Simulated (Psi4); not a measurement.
# SiH2O2F2 (SMILES O[Si](O)(F)F): HF/STO-3G

What is the energy change on altering one bond length of SiH2O2F2 at HF/STO-3G? 

The calculation is run with Psi4 1.11.

2 further runs of the same task are left out: 2 set aside as unsound or not needed.

## (1) The structure to begin with

SiH2O2F2: 7 atoms, total charge 0, spin state singlet. SMILES: `O[Si](O)(F)F`. The coordinates come from a PBE0-D4/def2-TZVP relaxation. This is one conformer, not always the lowest.

Bond lengths: O1–Si2 1.609 Å, Si2–O3 1.609 Å, Si2–F4 1.583 Å, Si2–F5 1.583 Å, O1–H6 0.957 Å, O3–H7 0.957 Å. Angles: O1–Si2–O3 107.3°, O1–Si2–F4 112.2°, O1–Si2–F5 110.1°, O3–Si2–F4 110.1°, O3–Si2–F5 112.2°, F4–Si2–F5 104.9°, Si2–O1–H6 118.9°, Si2–O3–H7 118.9°.

## (2) The energy at HF/STO-3G

The input, job.in:

```
memory 2200 mb

molecule m {
  0 1
  O     -1.123000     0.443800     0.890500
  Si    -0.011100    -0.018100    -0.177300
  O      1.321200    -0.386600     0.646700
  F     -0.483500    -1.262700    -1.033600
  F      0.238000     1.131800    -1.236100
  H     -1.829300     1.022300     0.602200
  H      1.948900    -0.998500     0.262000
  units angstrom
  symmetry c1
  no_reorient
  no_com
}

set globals {
  basis STO-3G
  reference rhf
  puream true
  e_convergence 1e-09
  d_convergence 1e-08
  scf_type pk
}

e_tot, wfn = energy('hf', return_wfn=True)
oeprop(wfn, 'MULLIKEN_CHARGES', 'LOWDIN_CHARGES', 'QUADRUPOLE', title='HF')
```

Command:

```sh
$ psi4 -i job.in -o job.out -n 1
```

job.out:

```text
[...]
  Running in c1 symmetry.
[...]
  Nuclear repulsion =  270.470000707396764
[...]
  Multiplicity = 1
[...]
  Nalpha       = 25
  Nbeta        = 25
[...]
    Number of basis functions: 31
[...]
   @RHF iter   1:  -630.44940217686496   -2.22934e+00   1.38538e-02 ADIIS/DIIS
[...]
   @RHF iter  10:  -630.60466541213805    1.13687e-13   5.27225e-09 DIIS
[...]
    Orbital Energies [Eh]
    ---------------------
    Doubly Occupied:
       1A    -68.117473     2A    -25.832187     3A    -25.831990
       4A    -20.192575     5A    -20.192411     6A     -6.092542
       7A     -4.119556     8A     -4.118931     9A     -4.118668
      10A     -1.476374    11A     -1.445897    12A     -1.277862
      13A     -1.254485    14A     -0.695455    15A     -0.586142
      16A     -0.584725    17A     -0.535247    18A     -0.498924
      19A     -0.466979    20A     -0.448791    21A     -0.430509
      22A     -0.397542    23A     -0.392949    24A     -0.383249
      25A     -0.380989
[...]
  @RHF Final Energy:  -630.60466541213805
   => Energetics <=
    Nuclear Repulsion Energy =            270.4700007073967640
    One-Electron Energy =               -1422.4044262961717777
    Two-Electron Energy =                 521.3297601766369098
    Total Energy =                       -630.6046654121380470
[...]
 Multipole Moments:
 ------------------------------------------------------------------------------------
     Multipole            Electronic (a.u.)      Nuclear  (a.u.)        Total (a.u.)
 ------------------------------------------------------------------------------------
 L = 1.  Multiply by 2.5417464519 to convert [e a0] to [Debye]
 Dipole X            :          1.2062606           -1.2466523           -0.0403917
 Dipole Y            :          1.7782276           -1.7954288           -0.0172012
 Dipole Z            :         18.0725968          -18.4204834           -0.3478865
 Magnitude           :                                                    0.3506457
 L = 2.  Multiply by 1.3450342976 to convert [e a0^2] to [Debye ang]
 Quadrupole XX       :       -140.0005642          120.7505877          -19.2499765
 Quadrupole XY       :         11.1465860          -14.1685897           -3.0220037
[...]
  Mulliken Charges: (a.u.)
   Center  Symbol    Alpha    Beta     Spin     Total
       1     O     4.26537  4.26537  0.00000 -0.53073
       2    SI     6.29619  6.29619  0.00000  1.40762
       3     O     4.26540  4.26540  0.00000 -0.53080
       4     F     4.68245  4.68245  0.00000 -0.36490
       5     F     4.68244  4.68244  0.00000 -0.36488
       6     H     0.40409  0.40409  0.00000  0.19181
       7     H     0.40406  0.40406  0.00000  0.19187
   Total alpha = 25.00000, Total beta = 25.00000, Total charge = -0.00000
  Lowdin Charges: (a.u.)
[...]
```

Run time: 1.6 s. Hardware: 1 thread of Intel Xeon 6975P-C (Granite Rapids), shared host; peak memory 0.18 GiB.

## (3) The distorted shape, same level

The input, job.dat:

```
memory 2200 MB

molecule system {
  O     -0.911137     0.270272     0.976979
  Si     0.200763    -0.191628    -0.090821
  O      1.533063    -0.560128     0.733179
  F     -0.271637    -1.436228    -0.947121
  F      0.449863     0.958272    -1.149621
  H     -1.829300     1.022300     0.602200
  H      2.160763    -1.172028     0.348479
  symmetry c1
  no_reorient
  no_com
}

set basis STO-3G
set reference rhf
set puream true
set e_convergence 1e-09
set d_convergence 1e-08
set scf_type pk

energy("hf")
```

Command:

```sh
$ psi4 -n 1 job.dat job.out
```

job.out:

```text
[...]
  Running in c1 symmetry.
[...]
  Nuclear repulsion =  268.897854627139282
[...]
  Multiplicity = 1
[...]
  Nalpha       = 25
  Nbeta        = 25
[...]
    Number of basis functions: 31
[...]
   @RHF iter   1:  -630.37268385718369   -2.41377e+00   1.44221e-02 ADIIS/DIIS
[...]
   @RHF iter  11:  -630.54946131330598   -3.75167e-12   7.86663e-09 DIIS
[...]
    Orbital Energies [Eh]
    ---------------------
    Doubly Occupied:
       1A    -68.118376     2A    -25.832475     3A    -25.830900
       4A    -20.205584     5A    -20.195396     6A     -6.094027
       7A     -4.120897     8A     -4.120459     9A     -4.120147
      10A     -1.475678    11A     -1.445298    12A     -1.272533
      13A     -1.218656    14A     -0.673249    15A     -0.586047
      16A     -0.545774    17A     -0.533809    18A     -0.484159
      19A     -0.458721    20A     -0.447888    21A     -0.429833
      22A     -0.396187    23A     -0.391419    24A     -0.380321
      25A     -0.377021
[...]
  @RHF Final Energy:  -630.54946131330598
   => Energetics <=
    Nuclear Repulsion Energy =            268.8978546271392815
    One-Electron Energy =               -1419.3849244727352925
    Two-Electron Energy =                 519.9376085322901417
    Total Energy =                       -630.5494613133059829
[...]
 Multipole Moments:
 ------------------------------------------------------------------------------------
     Multipole            Electronic (a.u.)      Nuclear  (a.u.)        Total (a.u.)
 ------------------------------------------------------------------------------------
 L = 1.  Multiply by 2.5417464519 to convert [e a0] to [Debye]
 Dipole X            :        -18.3690571           18.3711369            0.0020798
 Dipole Y            :         17.8109025          -17.8635282           -0.0526256
 Dipole Z            :         10.0902701          -10.4128237           -0.3225536
 Magnitude           :                                                    0.3268251
[...]
```

Wall time 1.3 s (1 thread of Intel Xeon 6975P-C (Granite Rapids), shared host); peak memory 0.18 GiB.

## (4) What came out

At HF/STO-3G:

```
                                                         quantity          value
                                        first shape: total energy  -630.60467 Eh
                                       first shape: dipole moment         0.89 D
                                         first shape: HOMO energy      -10.37 eV
                                         first shape: LUMO energy       12.07 eV
                                       first shape: HOMO–LUMO gap       22.44 eV
                                    distorted shape: total energy  -630.54946 Eh
                                   distorted shape: dipole moment         0.83 D
                                     distorted shape: HOMO energy      -10.26 eV
                                     distorted shape: LUMO energy        9.59 eV
                                   distorted shape: HOMO–LUMO gap       19.84 eV
energy change with the O1–H6 bond stretched from 0.957 to 1.245 Å       1.502 eV
```

With the O1–H6 bond stretched from 0.957 to 1.245 Å the energy rises by 1.50 eV (145 kJ/mol). The first shape isn't relaxed at this level, so the change isn't measured from a minimum. The minimal basis adds a large error of its own. Mulliken charges (first shape) run from -0.53 on O3 to +1.41 on Si2.
